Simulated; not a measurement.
**InPt: an axial (c/a) deformation path**

An exercise on one series of results from a longer session: the logs are not shown, and one member is left open.

Program: an electronic-structure code. Level of theory: DFT PBEsol, scalar-relativistic, plane waves, PAW. These are calculated values, not measurements.

1 further run of the same task is left out (it didn't finish).

### The system as given

It takes space group R-3m (No. 166, trigonal). The conventional cell has a = 3.165 Å, b = 3.165 Å, c = 12.986 Å, α = 90.00°, β = 90.00°, γ = 120.00°. In (site symmetry -3m) is surrounded by 6 Pt at 2.83 Å and 6 In at 3.16 Å. Around Pt (site symmetry -3m) lie 6 In at 2.83 Å and 6 Pt at 3.16 Å.

Structure file:

```xyz
2
Lattice="1.5824 0.9136 4.3286 -1.5824 0.9136 4.3286 0.0000 -1.8272 4.3286" Properties=species:S:1:pos:R:3 pbc="T T T"
In    0.0000    0.0000    6.4930
Pt    0.0000    0.0000    0.0000
```

Source of the structure: the Materials Project (structure only).

The first run:

Input file input.yaml:

```yaml
crystal:
  lattice:
    - [1.5824430615, 0.9136239275, 4.3286344515]
    - [-1.5824430615, 0.9136239275, 4.3286344515]
    - [0.0, -1.8272478551, 4.3286344515]
  atoms:
    - { symbol: In, position: [0.5, 0.5, 0.5] }
    - { symbol: Pt, position: [0.0, 0.0, 0.0] }
basis:
  ecutwfc: 420
kpoints:
  mp_grid: { grid: [6, 6, 6] }
hamiltonian:
  xc: pbesol
scf:
  occupations: { method: gaussian, width: 0.1 }
output:
  forces: true
  stress: true
  eigenvalues: true
```

Steps of the session up to this table: Probe: one point at the start; The undisturbed cell; At ρ = 0.850; At ρ = 1.200; ρ = 0.920; ρ = 1.100.

One of the session's tables, all rows but one given; the rest of the session is left out.

It belongs to the step «The scan collected». The scan, with free energies counted from the undisturbed cell:

| ρ | ΔE (meV/atom) | pressure (GPa) |
| --- | --- | --- |
| 0.850 | 33.2 | -0.4 |
| 0.920 | ? | ? |
| 1.000 | 0.0 | -6.7 |
| 1.100 | 44.0 | -8.5 |
| 1.200 | 140.7 | -8.4 |

**Question.** Estimate the row for ρ = 0.920.

Worked estimate for «ΔE (meV/atom)». A straight line through the neighbours (0.850, 33.2) and (1.000, 0.0) gives 33.2 + (0.0 − 33.2) × (0.920 − 0.850) / (1.000 − 0.850) = 17.7; a parabola fitted to 3 rows on both sides gives 2.9.

The run gave: ΔE (meV/atom): 12.0; pressure (GPa): -3.7. In «ΔE (meV/atom)» the line misses by +5.7 and the parabola by -9.1.

Run times: 6 of the runs behind this (PBEsol single point; inputs of 2 atoms) took 1.6 to 34 s of wall time each (median 32 s), on one thread (processor not recorded). The program was a development build.
